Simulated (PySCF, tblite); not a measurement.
**C7H9GeNO: geometry, infrared bands and NMR shifts**

Aim: predict the infrared bands and NMR shifts of C7H9GeNO (`C#CC#[C][GeH2][CH2]N(C)C=O`).

Programs: tblite 0.8.0 and PySCF 2.14.0, with density-fitted response routines of our own. Each step states its level of theory. These are calculated values for one molecule in the gas phase, unless marked as measured. Atoms count from 0, in the outputs and in this text.

**1. The molecule as given**

19 atoms, charge 0, multiplicity 1; geometry from: force field or distance geometry start.

Bonds of the start (Å): C0–C1 1.22, C1–C2 1.41, C2–C3 1.21, C3–Ge4 1.92, Ge4–C5 1.95, C5–N6 1.45, N6–C7 1.43, N6–C8 1.42, C8–O9 1.25, C0–H10 1.05, Ge4–H11 1.53, Ge4–H12 1.53, C5–H13 1.10, C5–H14 1.09, C7–H15 1.12, C7–H16 1.11, C7–H17 1.12, C8–H18 1.09.

**2. Optimising the geometry with GFN2-xTB**

The job: settings as JSON, then the geometry in Å.

```
{"job": {"kind": "relax", "xc": "GFN2-xTB", "basis": "xTB"}, "charge": 0, "multiplicity": 1}
C      5.045900     2.056900    -0.840500
C      4.106500     1.385800    -0.431700
C      3.037800     0.591600     0.043800
C      2.090900    -0.054400     0.418300
Ge     0.590800    -1.096300     1.018700
C     -0.755300    -1.076200    -0.395600
N     -1.835800    -0.233100     0.070300
C     -2.958400    -0.702300     0.823700
C     -1.756700     1.151200    -0.237800
O     -0.818400     1.657400    -0.881600
H      5.843800     2.635300    -1.217100
H      0.054900    -0.407000     2.278800
H      1.055600    -2.526500     1.292000
H     -0.315400    -0.569800    -1.266400
H     -1.089300    -2.062800    -0.701000
H     -3.787900    -0.871600     0.092700
H     -3.226500     0.037900     1.605700
H     -2.739800    -1.715600     1.251800
H     -2.552300     1.808900     0.098800
```

Command:

```bash
$ OMP_NUM_THREADS=1 python probes_run.py task.json out
```

The driver reads the jobs from task.json and runs them one after another.

Standard output:

```text
step      E/eV     max force
  0    -770.73142    3.433
  1    -770.89149    4.027
  2    -771.03840    1.790
  3    -771.10009    1.442
  4    -771.13785    1.225
  5    -771.17807    0.961
  6    -771.19448    0.617
  7    -771.20783    0.302
  8    -771.21887    0.172
  9    -771.22317    0.200
 10    -771.22815    0.190
 11    -771.23174    0.159
 12    -771.23555    0.189
 13    -771.23906    0.160
 14    -771.24196    0.164
 15    -771.24388    0.112
 16    -771.24529    0.077
 17    -771.24652    0.084
 18    -771.24767    0.101
 19    -771.24872    0.083
 20    -771.24981    0.108
 21    -771.25120    0.112
 22    -771.25300    0.137
 23    -771.25492    0.143
 24    -771.25653    0.112
 25    -771.25793    0.097
 26    -771.25945    0.112
 27    -771.26132    0.141
 28    -771.26366    0.134
 29    -771.26664    0.154
 30    -771.27030    0.167
 31    -771.27454    0.191
 32    -771.27989    0.224
 33    -771.28803    0.253
 34    -771.30040    0.349
 35    -771.31625    0.411
 36    -771.30144    1.105
 37    -771.32825    0.363
 38    -771.34203    0.160
 39    -771.34715    0.170
 40    -771.35718    0.358
 41    -771.36445    0.310
 42    -771.37640    0.221
 43    -771.38407    0.221
 44    -771.39079    0.241
 45    -771.39745    0.343
 46    -771.40542    0.420
 47    -771.41092    0.240
 48    -771.41590    0.151
 49    -771.42063    0.137
 50    -771.42588    0.185
 51    -771.43106    0.168
 52    -771.43429    0.103
 53    -771.43681    0.125
 54    -771.43945    0.130
 55    -771.44193    0.099
 56    -771.44391    0.095
 57    -771.44567    0.097
 58    -771.44767    0.099
 59    -771.44983    0.102
 60    -771.45186    0.112
 61    -771.45391    0.099
 62    -771.45666    0.129
 63    -771.46094    0.201
 64    -771.46564    0.189
 65    -771.47018    0.137
 66    -771.47242    0.108
 67    -771.47437    0.116
 68    -771.47636    0.120
 69    -771.47873    0.143
 70    -771.48104    0.147
 71    -771.48368    0.146
 72    -771.48679    0.132
 73    -771.49009    0.137
 74    -771.49275    0.126
 75    -771.49451    0.145
 76    -771.49581    0.097
 77    -771.49726    0.080
 78    -771.49903    0.090
 79    -771.50117    0.132
 80    -771.50308    0.162
 81    -771.50484    0.148
 82    -771.50666    0.097
 83    -771.50849    0.081
 84    -771.51007    0.083
 85    -771.51142    0.097
 86    -771.51301    0.111
 87    -771.51537    0.132
 88    -771.51886    0.131
 89    -771.52208    0.266
 90    -771.52620    0.139
 91    -771.52957    0.126
 92    -771.53418    0.145
 93    -771.53693    0.158
 94    -771.54189    0.171
 95    -771.54642    0.246
 96    -771.54634    0.270
 97    -771.55122    0.179
 98    -771.55333    0.197
 99    -771.55707    0.134
100    -771.56052    0.121
101    -771.56119    0.186
102    -771.56265    0.101
103    -771.56383    0.077
104    -771.56485    0.123
105    -771.56555    0.123
106    -771.56623    0.089
107    -771.56688    0.175
108    -771.56763    0.096
109    -771.56866    0.113
110    -771.57025    0.117
111    -771.57082    0.074
112    -771.57142    0.070
113    -771.57196    0.084
114    -771.57253    0.064
115    -771.57307    0.071
116    -771.57365    0.075
117    -771.57429    0.069
118    -771.57485    0.065
119    -771.57552    0.065
120    -771.57633    0.068
121    -771.57730    0.095
122    -771.57831    0.136
123    -771.57932    0.085
124    -771.58040    0.090
125    -771.58133    0.108
126    -771.58262    0.131
127    -771.58442    0.124
128    -771.58631    0.131
129    -771.58690    0.160
130    -771.58900    0.113
131    -771.58974    0.079
132    -771.59083    0.072
133    -771.59139    0.090
134    -771.59259    0.105
135    -771.59405    0.131
136    -771.59511    0.120
137    -771.59623    0.077
138    -771.59731    0.082
139    -771.59835    0.106
140    -771.59926    0.113
141    -771.60019    0.060
142    -771.60107    0.097
143    -771.60184    0.081
144    -771.60238    0.060
145    -771.60270    0.051
146    -771.60290    0.062
147    -771.60312    0.037
148    -771.60340    0.032
149    -771.60383    0.035
150    -771.60412    0.034
151    -771.60435    0.022
152    -771.60444    0.023
153    -771.60452    0.023
154    -771.60461    0.026
155    -771.60474    0.025
156    -771.60489    0.029
157    -771.60509    0.028
158    -771.60532    0.029
159    -771.60557    0.035
160    -771.60581    0.046
161    -771.60612    0.067
162    -771.60651    0.069
163    -771.60698    0.064
164    -771.60748    0.076
165    -771.60793    0.069
166    -771.60828    0.050
167    -771.60864    0.058
168    -771.60897    0.045
169    -771.60938    0.062
170    -771.60969    0.065
171    -771.61025    0.065
172    -771.61095    0.073
173    -771.61187    0.081
174    -771.61305    0.107
175    -771.61385    0.119
176    -771.61532    0.093
177    -771.61627    0.055
178    -771.61718    0.080
179    -771.61762    0.056
180    -771.61796    0.043
181    -771.61811    0.044
182    -771.61827    0.050
183    -771.61859    0.045
184    -771.61897    0.053
185    -771.61944    0.063
186    -771.61993    0.066
187    -771.62050    0.054
188    -771.62102    0.064
189    -771.62152    0.051
190    -771.62197    0.061
191    -771.62228    0.127
192    -771.62277    0.166
193    -771.62359    0.059
194    -771.62425    0.066
195    -771.62524    0.117
196    -771.62580    0.132
197    -771.62623    0.059
198    -771.62649    0.052
199    -771.62667    0.031
200    -771.62683    0.040
201    -771.62701    0.041
202    -771.62715    0.031
203    -771.62729    0.046
204    -771.62742    0.049
205    -771.62758    0.054
206    -771.62775    0.048
207    -771.62790    0.026
208    -771.62793    0.023
209    -771.62796    0.014
210    -771.62798    0.010
211    -771.62800    0.008
```

Step by step: (not every step is listed)

```tsv
step	energy from step 0 (eV)	largest force (eV/Å)
0	0.0000	3.4326
1	-0.1601	4.0267
2	-0.3070	1.7901
3	-0.3687	1.4422
4	-0.4064	1.2250
5	-0.4467	0.9607
6	-0.4631	0.6167
7	-0.4764	0.3015
8	-0.4875	0.1717
27	-0.5299	0.1406
46	-0.6740	0.4197
65	-0.7388	0.1368
84	-0.7787	0.0833
103	-0.8324	0.0772
122	-0.8469	0.1362
141	-0.8688	0.0604
160	-0.8744	0.0463
179	-0.8862	0.0557
198	-0.8951	0.0521
206	-0.8963	0.0478
207	-0.8965	0.0258
208	-0.8965	0.0226
209	-0.8965	0.0136
210	-0.8966	0.0104
211	-0.8966	0.0081
```

Distances of close pairs at the start and the end, largest changes first:

```tsv
bond	before (Å)	after (Å)	change (Å)
N6–C8	1.420	1.328	-0.092
C1–C2	1.414	1.359	-0.055
Ge4–C5	1.953	2.007	+0.054
Ge4–H11	1.533	1.491	-0.042
C8–O9	1.245	1.215	-0.030
C3–Ge4	1.923	1.893	-0.030
C7–H17	1.122	1.094	-0.028
C7–H15	1.119	1.093	-0.025
```

The final coordinates are the input of the step that follows.

**3. Vibrational analysis with GFN2-xTB**

The job: settings as JSON, then the geometry in Å.

```
{"job": {"kind": "ir", "xc": "GFN2-xTB", "basis": "xTB"}, "charge": 0, "multiplicity": 1}
C      4.162885     2.216677    -1.574449
C      3.470669     1.495060    -0.901943
C      2.678735     0.680132    -0.156536
C      1.978938    -0.052179     0.511499
Ge     0.822094    -1.178523     1.499315
C     -0.946420    -1.386406     0.573455
N     -1.629453    -0.151908     0.280165
C     -2.700728    -0.202667    -0.678367
C     -1.284594     0.956994     0.924736
O     -0.409448     1.018645     1.765575
H      4.770336     2.846532    -2.151820
H      0.831188    -0.910676     2.965833
H      1.423948    -2.570167     1.308548
H     -0.769516    -1.914910    -0.368645
H     -1.595583    -2.027255     1.181827
H     -2.327953    -0.553266    -1.644395
H     -3.132102     0.788756    -0.805769
H     -3.482033    -0.888927    -0.340157
H     -1.870767     1.843339     0.633996
```

Standard output:

```text
mode    cm-1     km/mol
  1      20.3      1.92
  2      51.0      1.55
  3      70.5      0.80
  4     124.1      0.37
  5     138.6      0.65
  6     144.8      2.07
  7     184.5     43.29
  8     217.0      1.03
  9     236.4      2.63
 10     254.6     12.29
 11     291.5     24.20
 12     342.4     17.99
 13     366.5      9.37
 14     380.3     24.10
 15     393.7      1.99
 16     397.1      1.89
 17     529.1     63.20
 18     569.2     56.94
 19     587.9      1.30
 20     636.1     15.99
 21     639.6     12.34
 22     674.4     31.36
 23     716.3    235.93
 24     753.8    131.61
 25     873.1    226.07
 26     912.3     10.79
 27     921.2     27.26
 28    1027.3     15.97
 29    1068.4     23.61
 30    1102.1      0.90
 31    1181.0     22.43
 32    1209.1     17.33
 33    1245.3     11.48
 34    1360.4      2.00
 35    1408.4      9.58
 36    1433.1     13.46
 37    1462.3      8.34
 38    1468.7      2.08
 39    1493.9     15.02
 40    1718.7    626.16
 41    1834.9    523.68
 42    2052.9    316.23
 43    2187.9      9.87
 44    2274.0     11.40
 45    2820.2    126.98
 46    2888.8     52.22
 47    2930.3     36.15
 48    2954.1     25.38
 49    2975.9     35.57
 50    3025.5     24.51
 51    3402.4      7.97
```

The strongest bands and the atoms that carry them (share of the mass-weighted mode):

```tsv
cm⁻¹	km/mol	atoms
529	63.2	H12 43 %, H11 40 %
716	235.9	H12 60 %
754	131.6	H13 29 %, C5 26 %, H14 24 %, H11 12 %
873	226.1	H11 52 %, H12 43 %
1719	626.2	C8 62 %, O9 29 %
1835	523.7	H12 98 %
2053	316.2	H11 98 %
2820	127.0	H18 94 %
```

**4. Nuclear shieldings: PBE0/pcSseg-1**

Same as in step 3 but for these lines:

```diff
@@ -1,2 +1,2 @@
-{"job": {"kind": "ir", "xc": "GFN2-xTB", "basis": "xTB"}, "charge": 0, "multiplicity": 1}
+{"job": {"kind": "nmr", "xc": "PBE0", "basis": "pcSseg-1"}, "charge": 0, "multiplicity": 1}
 C      4.162885     2.216677    -1.574449
```

Method: GIAO PBE0/pcSseg-1 NMR shielding, non-relativistic, gas phase.

Standard output:

```text
coarse grid: 76224 points
cycle   1  E = -2477.8236129136  dE =  9.798e-01  |g| = 1.198e+00  |ddm| = 4.491e+00
cycle   2  E = -2477.2669693860  dE =  5.566e-01  |g| = 2.018e+00  |ddm| = 2.469e+00
cycle   3  E = -2477.9664136719  dE = -6.994e-01  |g| = 5.034e-01  |ddm| = 2.023e+00
cycle   4  E = -2478.0108394359  dE = -4.443e-02  |g| = 1.120e-01  |ddm| = 4.112e-01
cycle   5  E = -2478.0116898914  dE = -8.505e-04  |g| = 6.859e-02  |ddm| = 1.202e-01
cycle   6  E = -2478.0127850233  dE = -1.095e-03  |g| = 2.228e-02  |ddm| = 6.311e-02
cycle   7  E = -2478.0129036284  dE = -1.186e-04  |g| = 7.308e-03  |ddm| = 2.082e-02
cycle   8  E = -2478.0129153910  dE = -1.176e-05  |g| = 1.335e-03  |ddm| = 5.566e-03
cycle   9  E = -2478.0129157253  dE = -3.343e-07  |g| = 4.337e-04  |ddm| = 1.451e-03
final grid: 162048 points
cycle  10  E = -2478.0129118760  dE =  3.185e-08  |g| = 8.207e-04  |ddm| = 3.376e-03
cycle  11  E = -2478.0129113105  dE =  5.654e-07  |g| = 1.769e-03  |ddm| = 1.862e-03
cycle  12  E = -2478.0129120285  dE = -7.180e-07  |g| = 1.438e-04  |ddm| = 1.327e-03
cycle  13  E = -2478.0129120331  dE = -4.624e-09  |g| = 3.420e-05  |ddm| = 1.405e-04
cycle  14  E = -2478.0129120334  dE = -2.829e-10  |g| = 1.196e-05  |ddm| = 3.426e-05
converged SCF energy = -2478.0129120334

GIAO shielding tensors (ppm)
atom      isotropic    diamagn.    paramagn.     s11        s22        s33       span
  0 C      115.546     264.335    -148.788     37.695     41.160    267.784    230.090
  1 C      112.114     245.555    -133.441     22.245     23.125    290.972    268.727
  2 C       88.801     248.723    -159.922     -2.748      9.193    259.958    262.706
  3 C      100.607     269.181    -168.574     -3.810      7.887    297.744    301.553
  4 Ge    1523.474    2752.070   -1228.595   1437.781   1516.640   1616.002    178.221
  5 C      151.275     250.920     -99.645    129.657    141.068    183.099     53.441
  6 N      140.140     335.212    -195.072     26.856    176.890    216.673    189.817
  7 C      147.714     243.437     -95.722    125.645    130.454    187.043     61.397
  8 C       20.751     248.995    -228.244    -61.786     44.517     79.522    141.308
  9 O      -63.054     402.948    -466.002   -330.682   -155.696    297.217    627.899
 10 H       30.522      34.777      -4.255     25.045     25.109     41.411     16.366
 11 H       26.448      27.779      -1.331     19.950     21.345     38.048     18.098
 12 H       27.328      27.274       0.053     20.713     22.030     39.241     18.527
 13 H       29.365      32.887      -3.522     24.725     29.233     34.138      9.413
 14 H       29.241      29.753      -0.512     23.636     28.008     36.079     12.443
 15 H       28.796      29.853      -1.057     24.091     27.215     35.082     10.990
 16 H       28.519      29.130      -0.611     25.020     26.514     34.024      9.004
 17 H       28.799      27.103       1.696     24.245     26.416     35.735     11.490
 18 H       23.817      30.204      -6.388     20.129     24.549     26.772      6.642
```

Wall time 60 s (1 thread of Arm Neoverse V2, shared host); peak memory 1 GiB.

The references, computed at this level on geometries of the same kind, shield at (ppm): 1H TMS 31.72, 13C TMS 186.9, 15N NH3 267.7, 17O H2O 336.1, 73Ge GeMe4 1331. Their shielding less the atom's gives the shift. The references are single molecules in the gas phase, so shifts against H2O, NH3, PH3, H3PO4 or CFCl3 are not on the usual liquid scales and can be off by tens of ppm. Atoms listed in one row are averaged.

```tsv
atoms	environment	σ (ppm)	δ (ppm)
C8	amide carbonyl carbon	20.8	166.2
C2	alkyne carbon	88.8	98.1
C3	alkyne carbon	100.6	86.3
C1	alkyne carbon	112.1	74.8
C0	terminal alkyne carbon	115.5	71.4
C7	methyl carbon bonded to N	147.7	39.2
C5	sp3 CH2 bonded to Ge and N	151.3	35.7
H18	hydrogen on an amide carbonyl carbon	23.82	7.90
H11, H12	hydrogen on a germanium bonded to 2 C	26.89	4.83
H15, H16, H17	hydrogen on a methyl carbon bonded to N	28.70	3.01
H13, H14	hydrogen on an sp3 CH2 bonded to Ge and N	29.30	2.41
H10	hydrogen on a terminal alkyne carbon	30.52	1.20
Ge4	germanium bonded to 2 C, 2 H	1523	-193
N6	amide-type nitrogen	140.1	127.6
O9	amide-type carbonyl oxygen	-63.1	399.1
```

The run also stored atomic charges by several schemes (e):

```tsv
atoms	Mulliken	IAO	Hirshfeld	ESP fit
C0	-0.44	-0.20	-0.08	-0.42
C1	0.22	-0.02	-0.04	0.11
C2	0.14	-0.04	-0.04	-0.03
C3	-0.36	-0.26	-0.13	-0.19
Ge4	0.55	0.70	0.34	0.42
C5	-0.25	-0.40	-0.10	-0.30
N6	-0.64	-0.15	-0.03	0.10
C7	-0.05	-0.31	-0.05	-0.50
C8	0.49	0.30	0.13	0.31
O9	-0.47	-0.48	-0.24	-0.47
```

Mayer bond orders: C0–C1 2.22, C1–C2 0.90, C2–C3 2.33, C3–Ge4 0.83, Ge4–C5 0.90, C5–N6 0.90, N6–C7 0.94, N6–C8 1.22, C8–O9 1.75.

**5. Outcome**

| quantity | value |
| --- | --- |
| strongest single infrared mode (GFN2-xTB) | 1719 cm⁻¹, 626 km/mol |
| zero-point energy (GFN2-xTB) | 82.8 kcal/mol |
| 13C shifts against TMS (PBE0/pcSseg-1) | 166.2, 98.1, 86.3, 74.8, 71.4, 39.2, 35.7 ppm |
| 1H shifts against TMS (PBE0/pcSseg-1, means over atoms taken as alike) | 7.90, 4.83, 3.01, 2.41, 1.20 ppm |
| 73Ge shifts against GeMe4 (PBE0/pcSseg-1) | -193 ppm |
| 15N shifts against NH3 (PBE0/pcSseg-1) | 127.6 ppm |
| 17O shifts against H2O (PBE0/pcSseg-1) | 399.1 ppm |

Over 211 steps the energy fell by 0.897 eV; of the close pairs, N6–C8 changed most, 1.420 to 1.328 Å. No mode is imaginary among the 51: a minimum at this level. The strongest single mode, at 1719 cm⁻¹, moves mainly C8. Unscaled tight-binding wavenumbers are off by several per cent, some by more. Its intensities can rank the bands wrongly. C8 (amide carbonyl carbon) lies farthest downfield among carbon, at 166.2 ppm; it is a carbonyl in resonance with an O or N lone pair, the region of acids, esters and amides. At PBE0/pcSseg-1: The largest span, 628 ppm, is at O9, where the paramagnetic term is -466 ppm. Spin-orbit coupling is left out, which matters for shieldings and couplings at and beside the heavy atoms.
